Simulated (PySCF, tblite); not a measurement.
# CH₂Se: diradical character, part 2 of 4

tblite 0.8.0 and PySCF 2.14.0. Atoms count from 0. Earlier steps stand in the parts before.

## 8. Diradical character: M06-2X/def2-TZVP, geometry of multiplicity 3

What the job is given:

```
{"job": {"kind": "bs", "xc": "M06-2X", "basis": "def2-TZVP", "rks": true, "grid": 2}, "charge": 0, "high_spin_multiplicity": 3}
C     -0.808655     0.139245     0.296206
Se     0.820085     0.709608    -0.305803
H     -1.613150    -0.400326    -0.217318
H      1.622188    -0.438981     0.181206
```

With the program's defaults for keys left out, this is: M06-2X/def2-TZVP high-spin, broken-symmetry and restricted single points, gas phase.

What it wrote:

```text
high-spin state, multiplicity 3
final grid: 35032 points
cycle   1  E = -2440.7306103641  dE = -1.167e-02  |g| = 3.506e-02  |ddm| = 2.134e-01
cycle   2  E = -2440.7313372969  dE = -7.269e-04  |g| = 2.693e-02  |ddm| = 5.872e-02
cycle   3  E = -2440.7317325591  dE = -3.953e-04  |g| = 8.386e-03  |ddm| = 2.230e-02
cycle   4  E = -2440.7318476874  dE = -1.151e-04  |g| = 2.313e-03  |ddm| = 1.794e-02
cycle   5  E = -2440.7318631648  dE = -1.548e-05  |g| = 1.256e-03  |ddm| = 6.575e-03
cycle   6  E = -2440.7318664514  dE = -3.287e-06  |g| = 3.563e-04  |ddm| = 3.578e-03
cycle   7  E = -2440.7318667413  dE = -2.900e-07  |g| = 1.603e-04  |ddm| = 1.082e-03
cycle   8  E = -2440.7318667762  dE = -3.493e-08  |g| = 4.183e-05  |ddm| = 3.234e-04
cycle   9  E = -2440.7318667798  dE = -3.570e-09  |g| = 1.395e-05  |ddm| = 1.255e-04
converged SCF energy = -2440.7318667798

broken-symmetry state, M_S = 0, start: spins of the second site flipped
final grid: 35032 points
cycle   1  E = -2440.7082454138  dE = -3.602e-03  |g| = 1.405e-02  |ddm| = 9.455e-02
cycle   2  E = -2440.7085940908  dE = -3.487e-04  |g| = 6.048e-03  |ddm| = 3.012e-02
cycle   3  E = -2440.7086837604  dE = -8.967e-05  |g| = 4.195e-03  |ddm| = 1.636e-02
cycle   4  E = -2440.7087153761  dE = -3.162e-05  |g| = 1.773e-03  |ddm| = 8.693e-03
cycle   5  E = -2440.7087297420  dE = -1.437e-05  |g| = 8.692e-04  |ddm| = 8.371e-03
cycle   6  E = -2440.7087319740  dE = -2.232e-06  |g| = 5.612e-04  |ddm| = 2.581e-03
cycle   7  E = -2440.7087328752  dE = -9.012e-07  |g| = 3.099e-04  |ddm| = 1.466e-03
cycle   8  E = -2440.7087338386  dE = -9.635e-07  |g| = 2.590e-04  |ddm| = 1.909e-03
cycle   9  E = -2440.7087343882  dE = -5.496e-07  |g| = 2.568e-04  |ddm| = 1.097e-03
cycle  10  E = -2440.7087347269  dE = -3.387e-07  |g| = 2.565e-04  |ddm| = 6.559e-04
cycle  11  E = -2440.7087348040  dE = -7.707e-08  |g| = 2.567e-04  |ddm| = 1.484e-04
cycle  12  E = -2440.7087340167  dE =  7.873e-07  |g| = 2.554e-04  |ddm| = 1.524e-03
cycle  13  E = -2440.7087316770  dE =  2.340e-06  |g| = 2.505e-04  |ddm| = 4.597e-03
cycle  14  E = -2440.7087090904  dE =  2.259e-05  |g| = 3.624e-04  |ddm| = 5.138e-02
cycle  15  E = -2440.7087092899  dE = -1.995e-07  |g| = 3.490e-04  |ddm| = 5.125e-04
cycle  16  E = -2440.7087082999  dE =  9.900e-07  |g| = 3.680e-04  |ddm| = 2.662e-03
cycle  17  E = -2440.7087054750  dE =  2.825e-06  |g| = 3.833e-04  |ddm| = 7.919e-03
cycle  18  E = -2440.7087050473  dE =  4.277e-07  |g| = 4.634e-04  |ddm| = 1.062e-03
cycle  19  E = -2440.7086977575  dE =  7.290e-06  |g| = 3.497e-04  |ddm| = 2.377e-02
cycle  20  E = -2440.7086800676  dE =  1.769e-05  |g| = 1.886e-03  |ddm| = 8.630e-02
cycle  21  E = -2440.7086819614  dE = -1.894e-06  |g| = 1.551e-03  |ddm| = 1.140e-02
cycle  22  E = -2440.7086884225  dE = -6.461e-06  |g| = 3.102e-04  |ddm| = 3.340e-02
cycle  23  E = -2440.7086856202  dE =  2.802e-06  |g| = 3.998e-04  |ddm| = 1.907e-02
cycle  24  E = -2440.7086856870  dE = -6.680e-08  |g| = 1.769e-04  |ddm| = 6.872e-04
cycle  25  E = -2440.7086833416  dE =  2.345e-06  |g| = 4.491e-04  |ddm| = 2.767e-02
cycle  26  E = -2440.7086836639  dE = -3.224e-07  |g| = 6.613e-05  |ddm| = 2.874e-03
cycle  27  E = -2440.7086833459  dE =  3.180e-07  |g| = 1.015e-04  |ddm| = 9.003e-03
cycle  28  E = -2440.7086832887  dE =  5.720e-08  |g| = 1.835e-05  |ddm| = 4.318e-03
cycle  29  E = -2440.7086832750  dE =  1.374e-08  |g| = 1.584e-05  |ddm| = 2.127e-03
cycle  30  E = -2440.7086832732  dE =  1.778e-09  |g| = 3.836e-06  |ddm| = 1.077e-03
converged SCF energy = -2440.7086832732

<S^2> high spin = 2.0127, broken symmetry = 1.0055
E(HS) - E(BS) = -5088.19 cm-1
J_noodleman = 5088.19 cm-1
J_unprojected = 2544.10 cm-1
J_yamaguchi = 5051.83 cm-1

restricted closed-shell singlet
final grid: 35032 points
cycle   1  E = -2440.6757470654  dE = -1.293e-02  |g| = 8.567e-02  |ddm| = 2.716e-01
cycle   2  E = -2440.6767480923  dE = -1.001e-03  |g| = 6.896e-02  |ddm| = 1.347e-01
cycle   3  E = -2440.6781528334  dE = -1.405e-03  |g| = 1.956e-02  |ddm| = 6.777e-02
cycle   4  E = -2440.6783626144  dE = -2.098e-04  |g| = 6.688e-03  |ddm| = 2.650e-02
cycle   5  E = -2440.6785361170  dE = -1.735e-04  |g| = 6.529e-03  |ddm| = 3.702e-02
cycle   6  E = -2440.6786594543  dE = -1.233e-04  |g| = 5.517e-03  |ddm| = 2.830e-02
cycle   7  E = -2440.6788115585  dE = -1.521e-04  |g| = 5.231e-03  |ddm| = 3.681e-02
cycle   8  E = -2440.6791362752  dE = -3.247e-04  |g| = 4.541e-03  |ddm| = 8.765e-02
cycle   9  E = -2440.6796277585  dE = -4.915e-04  |g| = 5.538e-03  |ddm| = 1.941e-01
cycle  10  E = -2440.6795067376  dE =  1.210e-04  |g| = 3.417e-03  |ddm| = 6.448e-02
cycle  11  E = -2440.6797711737  dE = -2.644e-04  |g| = 5.881e-03  |ddm| = 2.252e-01
cycle  12  E = -2440.6797754527  dE = -4.279e-06  |g| = 3.092e-03  |ddm| = 1.667e-02
cycle  13  E = -2440.6797813188  dE = -5.866e-06  |g| = 6.106e-04  |ddm| = 1.944e-02
cycle  14  E = -2440.6797816263  dE = -3.075e-07  |g| = 1.686e-04  |ddm| = 6.708e-03
cycle  15  E = -2440.6797816353  dE = -9.019e-09  |g| = 2.109e-05  |ddm| = 3.712e-04
converged SCF energy = -2440.6797816353
```

Run time: 15 s. Hardware: 1 thread of Arm Neoverse V2, shared host; peak memory 0.35 GiB.

Key values:

| quantity | value |
| --- | --- |
| J (Yamaguchi) | 5052 cm⁻¹ |
| low less high spin, projected | 29.1 kcal/mol |
| closed shell less high spin (no spin gap: the broken-symmetry state lies far lower) | 32.7 kcal/mol |

## 9. Diradical character: PBE0/def2-TZVP, geometry of multiplicity 3

What the job is given:

```
{"job": {"kind": "bs", "xc": "PBE0", "basis": "def2-TZVP", "rks": true, "grid": 1}, "charge": 0, "high_spin_multiplicity": 3}
C     -0.808655     0.139245     0.296206
Se     0.820085     0.709608    -0.305803
H     -1.613150    -0.400326    -0.217318
H      1.622188    -0.438981     0.181206
```

With the program's defaults for keys left out, this is: PBE0/def2-TZVP high-spin, broken-symmetry and restricted single points, gas phase.

What it wrote:

```text
high-spin state, multiplicity 3
final grid: 17456 points
cycle   1  E = -2440.3984947764  dE = -1.516e-02  |g| = 8.789e-02  |ddm| = 1.915e-01
cycle   2  E = -2440.3989081124  dE = -4.133e-04  |g| = 7.388e-02  |ddm| = 9.298e-02
cycle   3  E = -2440.4003228812  dE = -1.415e-03  |g| = 1.877e-02  |ddm| = 5.187e-02
cycle   4  E = -2440.4005507088  dE = -2.278e-04  |g| = 3.489e-03  |ddm| = 1.781e-02
cycle   5  E = -2440.4005874844  dE = -3.678e-05  |g| = 1.505e-03  |ddm| = 1.300e-02
cycle   6  E = -2440.4005895171  dE = -2.033e-06  |g| = 4.745e-04  |ddm| = 2.711e-03
cycle   7  E = -2440.4005897602  dE = -2.430e-07  |g| = 1.279e-04  |ddm| = 1.073e-03
cycle   8  E = -2440.4005897742  dE = -1.409e-08  |g| = 4.488e-05  |ddm| = 1.892e-04
cycle   9  E = -2440.4005897761  dE = -1.831e-09  |g| = 1.298e-05  |ddm| = 6.945e-05
converged SCF energy = -2440.4005897761

broken-symmetry state, M_S = 0, start: spins of the second site flipped
final grid: 17456 points
cycle   1  E = -2440.3829426615  dE = -4.826e-03  |g| = 1.376e-02  |ddm| = 8.729e-02
cycle   2  E = -2440.3831402432  dE = -1.976e-04  |g| = 5.330e-03  |ddm| = 2.187e-02
cycle   3  E = -2440.3831662034  dE = -2.596e-05  |g| = 4.747e-03  |ddm| = 1.046e-02
cycle   4  E = -2440.3831804566  dE = -1.425e-05  |g| = 1.477e-03  |ddm| = 5.464e-03
cycle   5  E = -2440.3831863974  dE = -5.941e-06  |g| = 1.163e-03  |ddm| = 3.645e-03
cycle   6  E = -2440.3831924632  dE = -6.066e-06  |g| = 9.459e-04  |ddm| = 3.732e-03
cycle   7  E = -2440.3831990264  dE = -6.563e-06  |g| = 9.454e-04  |ddm| = 4.061e-03
cycle   8  E = -2440.3831950033  dE =  4.023e-06  |g| = 9.398e-04  |ddm| = 2.438e-03
cycle   9  E = -2440.3831424664  dE =  5.254e-05  |g| = 8.546e-04  |ddm| = 3.428e-02
cycle  10  E = -2440.3830463639  dE =  9.610e-05  |g| = 1.421e-03  |ddm| = 8.586e-02
cycle  11  E = -2440.3830693048  dE = -2.294e-05  |g| = 1.369e-03  |ddm| = 2.609e-02
cycle  12  E = -2440.3830558962  dE =  1.341e-05  |g| = 9.552e-04  |ddm| = 1.589e-02
cycle  13  E = -2440.3830114799  dE =  4.442e-05  |g| = 1.965e-03  |ddm| = 7.805e-02
cycle  14  E = -2440.3830151792  dE = -3.699e-06  |g| = 1.345e-03  |ddm| = 7.222e-03
cycle  15  E = -2440.3830120366  dE =  3.143e-06  |g| = 1.172e-03  |ddm| = 2.128e-02
cycle  16  E = -2440.3830131976  dE = -1.161e-06  |g| = 2.004e-04  |ddm| = 2.791e-03
cycle  17  E = -2440.3830130335  dE =  1.641e-07  |g| = 6.164e-05  |ddm| = 4.997e-03
cycle  18  E = -2440.3830129945  dE =  3.896e-08  |g| = 6.273e-05  |ddm| = 3.616e-03
cycle  19  E = -2440.3830129973  dE = -2.798e-09  |g| = 8.671e-06  |ddm| = 4.893e-04
converged SCF energy = -2440.3830129973

<S^2> high spin = 2.0118, broken symmetry = 1.0085
E(HS) - E(BS) = -3857.66 cm-1
J_noodleman = 3857.66 cm-1
J_unprojected = 1928.83 cm-1
J_yamaguchi = 3845.31 cm-1

restricted closed-shell singlet
final grid: 17456 points
cycle   1  E = -2440.3361080077  dE = -1.384e-02  |g| = 1.351e-01  |ddm| = 3.609e-01
cycle   2  E = -2440.3294963223  dE =  6.612e-03  |g| = 2.024e-01  |ddm| = 2.329e-01
cycle   3  E = -2440.3402567139  dE = -1.076e-02  |g| = 7.186e-02  |ddm| = 2.144e-01
cycle   4  E = -2440.3420140831  dE = -1.757e-03  |g| = 9.640e-03  |ddm| = 6.235e-02
cycle   5  E = -2440.3422485017  dE = -2.344e-04  |g| = 7.942e-03  |ddm| = 4.820e-02
cycle   6  E = -2440.3426053356  dE = -3.568e-04  |g| = 8.850e-03  |ddm| = 8.571e-02
cycle   7  E = -2440.3430700747  dE = -4.647e-04  |g| = 7.274e-03  |ddm| = 1.341e-01
cycle   8  E = -2440.3433319437  dE = -2.619e-04  |g| = 4.435e-03  |ddm| = 1.084e-01
cycle   9  E = -2440.3434716962  dE = -1.398e-04  |g| = 2.594e-03  |ddm| = 1.060e-01
cycle  10  E = -2440.3434904731  dE = -1.878e-05  |g| = 1.226e-03  |ddm| = 2.966e-02
cycle  11  E = -2440.3434971724  dE = -6.699e-06  |g| = 2.971e-03  |ddm| = 5.261e-02
cycle  12  E = -2440.3435002338  dE = -3.061e-06  |g| = 5.911e-04  |ddm| = 1.502e-02
cycle  13  E = -2440.3435004580  dE = -2.242e-07  |g| = 7.586e-05  |ddm| = 6.116e-03
cycle  14  E = -2440.3435004672  dE = -9.180e-09  |g| = 3.258e-05  |ddm| = 1.249e-03
converged SCF energy = -2440.3435004672
```

Wall time 4.2 s (1 thread of Arm Neoverse V2, shared host); peak memory 0.35 GiB.

From this job:

| quantity | value |
| --- | --- |
| J (Yamaguchi) | 3845 cm⁻¹ |
| low less high spin, projected | 22.1 kcal/mol |
| closed shell less high spin (no spin gap: the broken-symmetry state lies far lower) | 35.8 kcal/mol |

## 10. Diradical character: PBE0/x2c-SVPall, X2C, grid 3, geometry of multiplicity 3

What the job is given:

```
{"job": {"kind": "bs", "xc": "PBE0", "basis": "x2c-SVPall", "rks": true, "grid": 3, "x2c": true}, "charge": 0, "high_spin_multiplicity": 3}
C     -0.808655     0.139245     0.296206
Se     0.820085     0.709608    -0.305803
H     -1.613150    -0.400326    -0.217318
H      1.622188    -0.438981     0.181206
```

Level: PBE0/x2c-SVPall high-spin, broken-symmetry and restricted single points, scalar X2C, gas phase.

What it wrote:

```text
high-spin state, multiplicity 3
coarse grid: 17456 points
cycle   1  E = -2468.2645891035  dE =  1.195e-02  |g| = 1.531e-01  |ddm| = 1.545e+00
cycle   2  E = -2468.2714143861  dE = -6.825e-03  |g| = 1.505e-01  |ddm| = 2.893e-01
cycle   3  E = -2468.2811050071  dE = -9.691e-03  |g| = 3.786e-02  |ddm| = 1.950e-01
cycle   4  E = -2468.2823739659  dE = -1.269e-03  |g| = 2.106e-02  |ddm| = 6.995e-02
cycle   5  E = -2468.2827923472  dE = -4.184e-04  |g| = 3.523e-03  |ddm| = 4.393e-02
cycle   6  E = -2468.2828167826  dE = -2.444e-05  |g| = 1.551e-03  |ddm| = 1.178e-02
cycle   7  E = -2468.2828203532  dE = -3.571e-06  |g| = 6.287e-04  |ddm| = 5.051e-03
final grid: 54160 points
cycle   8  E = -2468.2828229450  dE = -4.433e-08  |g| = 6.520e-04  |ddm| = 1.722e-03
cycle   9  E = -2468.2828227657  dE =  1.792e-07  |g| = 8.479e-04  |ddm| = 1.742e-03
cycle  10  E = -2468.2828232425  dE = -4.767e-07  |g| = 1.120e-04  |ddm| = 1.035e-03
cycle  11  E = -2468.2828232490  dE = -6.516e-09  |g| = 3.077e-05  |ddm| = 1.381e-04
converged SCF energy = -2468.2828232490

broken-symmetry state, M_S = 0, start: spins of the second site flipped
final grid: 54160 points
cycle   1  E = -2468.2638085756  dE = -3.681e-03  |g| = 1.101e-02  |ddm| = 9.799e-02
cycle   2  E = -2468.2639503185  dE = -1.417e-04  |g| = 5.796e-03  |ddm| = 2.986e-02
cycle   3  E = -2468.2639713953  dE = -2.108e-05  |g| = 5.428e-03  |ddm| = 1.440e-02
cycle   4  E = -2468.2639934812  dE = -2.209e-05  |g| = 1.354e-03  |ddm| = 8.781e-03
cycle   5  E = -2468.2639995749  dE = -6.094e-06  |g| = 1.032e-03  |ddm| = 5.182e-03
cycle   6  E = -2468.2640055846  dE = -6.010e-06  |g| = 8.377e-04  |ddm| = 5.223e-03
cycle   7  E = -2468.2640111324  dE = -5.548e-06  |g| = 8.440e-04  |ddm| = 4.833e-03
cycle   8  E = -2468.2640042491  dE =  6.883e-06  |g| = 8.347e-04  |ddm| = 5.918e-03
cycle   9  E = -2468.2639481358  dE =  5.611e-05  |g| = 7.615e-04  |ddm| = 5.226e-02
cycle  10  E = -2468.2638554010  dE =  9.273e-05  |g| = 1.406e-03  |ddm| = 1.176e-01
cycle  11  E = -2468.2638751966  dE = -1.980e-05  |g| = 1.376e-03  |ddm| = 3.224e-02
cycle  12  E = -2468.2638675182  dE =  7.678e-06  |g| = 1.126e-03  |ddm| = 1.289e-02
cycle  13  E = -2468.2638242713  dE =  4.325e-05  |g| = 1.914e-03  |ddm| = 9.445e-02
cycle  14  E = -2468.2638284657  dE = -4.194e-06  |g| = 1.643e-03  |ddm| = 1.228e-02
cycle  15  E = -2468.2638255927  dE =  2.873e-06  |g| = 1.444e-03  |ddm| = 1.404e-02
cycle  16  E = -2468.2638245384  dE =  1.054e-06  |g| = 7.711e-04  |ddm| = 1.329e-02
cycle  17  E = -2468.2638220506  dE =  2.488e-06  |g| = 1.050e-04  |ddm| = 2.866e-02
cycle  18  E = -2468.2638217866  dE =  2.640e-07  |g| = 2.480e-05  |ddm| = 1.037e-02
cycle  19  E = -2468.2638217849  dE =  1.672e-09  |g| = 1.288e-05  |ddm| = 1.081e-03
converged SCF energy = -2468.2638217849

<S^2> high spin = 2.0099, broken symmetry = 1.0063
E(HS) - E(BS) = -4170.34 cm-1
J_noodleman = 4170.34 cm-1
J_unprojected = 2085.17 cm-1
J_yamaguchi = 4155.23 cm-1

restricted closed-shell singlet
final grid: 54160 points
cycle   1  E = -2468.2168478007  dE = -1.418e-02  |g| = 1.102e-01  |ddm| = 4.260e-01
cycle   2  E = -2468.2141540457  dE =  2.694e-03  |g| = 1.443e-01  |ddm| = 2.345e-01
cycle   3  E = -2468.2194955551  dE = -5.342e-03  |g| = 6.243e-02  |ddm| = 2.259e-01
cycle   4  E = -2468.2208729021  dE = -1.377e-03  |g| = 7.528e-03  |ddm| = 7.486e-02
cycle   5  E = -2468.2210393354  dE = -1.664e-04  |g| = 6.196e-03  |ddm| = 5.540e-02
cycle   6  E = -2468.2212924662  dE = -2.531e-04  |g| = 6.909e-03  |ddm| = 9.814e-02
cycle   7  E = -2468.2216279270  dE = -3.355e-04  |g| = 5.482e-03  |ddm| = 1.585e-01
cycle   8  E = -2468.2218360820  dE = -2.082e-04  |g| = 3.091e-03  |ddm| = 1.557e-01
cycle   9  E = -2468.2218922026  dE = -5.612e-05  |g| = 1.181e-03  |ddm| = 8.283e-02
cycle  10  E = -2468.2219051202  dE = -1.292e-05  |g| = 2.448e-03  |ddm| = 9.129e-02
cycle  11  E = -2468.2219078614  dE = -2.741e-06  |g| = 5.556e-04  |ddm| = 2.363e-02
cycle  12  E = -2468.2219080341  dE = -1.727e-07  |g| = 7.651e-05  |ddm| = 4.566e-03
cycle  13  E = -2468.2219080344  dE = -2.556e-10  |g| = 6.991e-05  |ddm| = 1.738e-03
converged SCF energy = -2468.2219080344
```

Wall time 5 s (1 thread of Arm Neoverse V2, shared host); peak memory 0.35 GiB.

In short:

| quantity | value |
| --- | --- |
| J (Yamaguchi) | 4155 cm⁻¹ |
| low less high spin, projected | 23.9 kcal/mol |
| closed shell less high spin (no spin gap: the broken-symmetry state lies far lower) | 38.2 kcal/mol |

## 11. Diradical character: CASSCF and SC-NEVPT2/x2c-TZVPall, X2C (4,4), geometry of multiplicity 3

What the job is given:

```
{"job": {"kind": "cas", "basis": "x2c-TZVPall", "active": "frontier", "max": 4, "thr": 0.02, "orbitals": "average", "x2c": true}, "charge": 0, "high_spin_multiplicity": 3}
C     -0.808655     0.139245     0.296206
Se     0.820085     0.709608    -0.305803
H     -1.613150    -0.400326    -0.217318
H      1.622188    -0.438981     0.181206
```

With the program's defaults for keys left out, this is: CASSCF and SC-NEVPT2/x2c-TZVPall spin states, scalar X2C, gas phase.

What it wrote:

```text
start orbitals: natural orbitals of the high-spin HF determinant (converged)
active space: 4 electrons in 4 orbitals, 19 closed; orbitals optimised for multiplicities 3 1
macro   0  E = -2467.0129329748  dE =  0.000e+00  |g| = 1.459e-01
macro   1  E = -2467.0161300864  dE = -3.197e-03  |g| = 3.785e-02
macro   2  E = -2467.0167931076  dE = -6.630e-04  |g| = 1.533e-02
macro   3  E = -2467.0173611543  dE = -5.680e-04  |g| = 2.958e-02
macro   4  E = -2467.0173426616  step rejected
macro   5  E = -2467.0181309048  dE = -7.698e-04  |g| = 5.329e-02
macro   6  E = -2467.0188765090  dE = -7.456e-04  |g| = 8.749e-02
macro   7  E = -2467.0199301992  dE = -1.054e-03  |g| = 7.046e-02
macro   8  E = -2467.0228310264  dE = -2.901e-03  |g| = 5.762e-02
macro   9  E = -2467.0233985569  dE = -5.675e-04  |g| = 1.454e-02
macro  10  E = -2467.0236959936  dE = -2.974e-04  |g| = 1.570e-02
macro  11  E = -2467.0239963239  dE = -3.003e-04  |g| = 2.413e-02
...
macro  57  E = -2467.0321670798  dE = -7.778e-04  |g| = 1.765e-02
macro  58  E = -2467.0324306492  dE = -2.636e-04  |g| = 5.821e-03
macro  59  E = -2467.0324697290  dE = -3.908e-05  |g| = 3.487e-03
macro  60  E = -2467.0324953418  dE = -2.561e-05  |g| = 2.860e-03
macro  61  E = -2467.0324975460  dE = -2.204e-06  |g| = 1.774e-03
macro  62  E = -2467.0324989040  dE = -1.358e-06  |g| = 1.137e-03
macro  63  E = -2467.0324993935  dE = -4.895e-07  |g| = 1.000e-03
macro  64  E = -2467.0324998544  dE = -4.610e-07  |g| = 5.678e-04
macro  65  E = -2467.0324999829  dE = -1.285e-07  |g| = 3.784e-04
macro  66  E = -2467.0325000241  dE = -4.111e-08  |g| = 1.506e-04
CASSCF converged, mean energy = -2467.0325000241
2S+1 = 3  root 0  E(CAS) = -2467.05806659  E(NEVPT2) = -2467.43071714  occupations 1.981 1.000 0.999 0.019
2S+1 = 3  root 1  E(CAS) = -2466.65041586  E(NEVPT2) = -2467.09875433  occupations 1.984 1.008 0.995 0.013
2S+1 = 1  root 0  E(CAS) = -2467.00693346  E(NEVPT2) = -2467.38441618  occupations 1.983 1.558 0.441 0.018
2S+1 = 1  root 1  E(CAS) = -2466.97842615  E(NEVPT2) = -2467.37875579  occupations 1.984 1.078 0.922 0.017
2S+1 = 1  root 2  E(CAS) = -2466.92408741  E(NEVPT2) = -2467.32796598  occupations 1.972 1.582 0.430 0.015
D(spin-spin) = 0.6786 cm-1, E/D = 0.110
D(spin-orbit) = 0.3384 cm-1, D(total) = 0.9350 cm-1, E/D = 0.062
```

Run time: 4.7 s. Hardware: 1 thread of Arm Neoverse V2, shared host; peak memory 0.35 GiB.

In short:

| quantity | value |
| --- | --- |
| J (CASSCF) | 5611 cm⁻¹ |
| J (NEVPT2) | 5081 cm⁻¹ |
| low less high spin (NEVPT2) | 29.1 kcal/mol |
| diradical index y0 | 0.44 |
| zero-field D | 0.935 cm⁻¹ |

## 12. Diradical character: CASSCF and SC-NEVPT2/def2-TZVP (2,2), geometry of multiplicity 1

What the job is given:

```
{"job": {"kind": "cas", "basis": "def2-TZVP", "active": "magnetic"}, "charge": 0, "high_spin_multiplicity": 3}
C     -0.807174     0.124747     0.299234
Se     0.807952     0.691766    -0.308857
H     -1.628971    -0.378767    -0.226173
H      1.648661    -0.428200     0.190087
```

With the program's defaults for keys left out, this is: CASSCF and SC-NEVPT2/def2-TZVP spin states, gas phase.

What it wrote:

```text
start orbitals: natural orbitals of the high-spin HF determinant (converged)
active space: 2 electrons in 2 orbitals, 20 closed; orbitals optimised for multiplicities 3 1
macro   0  E = -2438.7449721089  dE =  0.000e+00  |g| = 1.504e-01
macro   1  E = -2438.7481869072  dE = -3.215e-03  |g| = 3.977e-02
macro   2  E = -2438.7486040232  dE = -4.171e-04  |g| = 1.312e-02
macro   3  E = -2438.7486446121  dE = -4.059e-05  |g| = 7.200e-03
macro   4  E = -2438.7486650791  dE = -2.047e-05  |g| = 4.218e-03
macro   5  E = -2438.7486711462  dE = -6.067e-06  |g| = 3.099e-03
macro   6  E = -2438.7486753167  dE = -4.170e-06  |g| = 1.784e-03
macro   7  E = -2438.7486767332  dE = -1.417e-06  |g| = 1.223e-03
macro   8  E = -2438.7486774488  dE = -7.155e-07  |g| = 8.218e-04
macro   9  E = -2438.7486776901  dE = -2.413e-07  |g| = 5.116e-04
macro  10  E = -2438.7486777499  dE = -5.981e-08  |g| = 2.421e-04
CASSCF converged, mean energy = -2438.7486777499
2S+1 = 3  root 0  E(CAS) = -2438.77358237  E(NEVPT2) = -2439.16173962  occupations 1.000 1.000
2S+1 = 1  root 0  E(CAS) = -2438.72377313  E(NEVPT2) = -2439.11575287  occupations 1.515 0.485
2S+1 = 1  root 1  E(CAS) = -2438.69333084  E(NEVPT2) = -2439.11414348  occupations 1.139 0.861
2S+1 = 1  root 2  E(CAS) = -2438.62944832  E(NEVPT2) = -2439.05973938  occupations 1.531 0.469
D(spin-spin) = 0.6487 cm-1, E/D = 0.124
D(spin-orbit) = 0.3814 cm-1, D(total) = 0.8864 cm-1, E/D = 0.057
```

It took 2.6 s on 1 thread of Arm Neoverse V2, shared host; peak memory 0.35 GiB.

In short:

| quantity | value |
| --- | --- |
| J (CASSCF) | 5466 cm⁻¹ |
| J (NEVPT2) | 5046 cm⁻¹ |
| low less high spin (NEVPT2) | 28.9 kcal/mol |
| diradical index y0 | 0.49 |
| zero-field D | 0.886 cm⁻¹ |

[end of part 2 of 4]
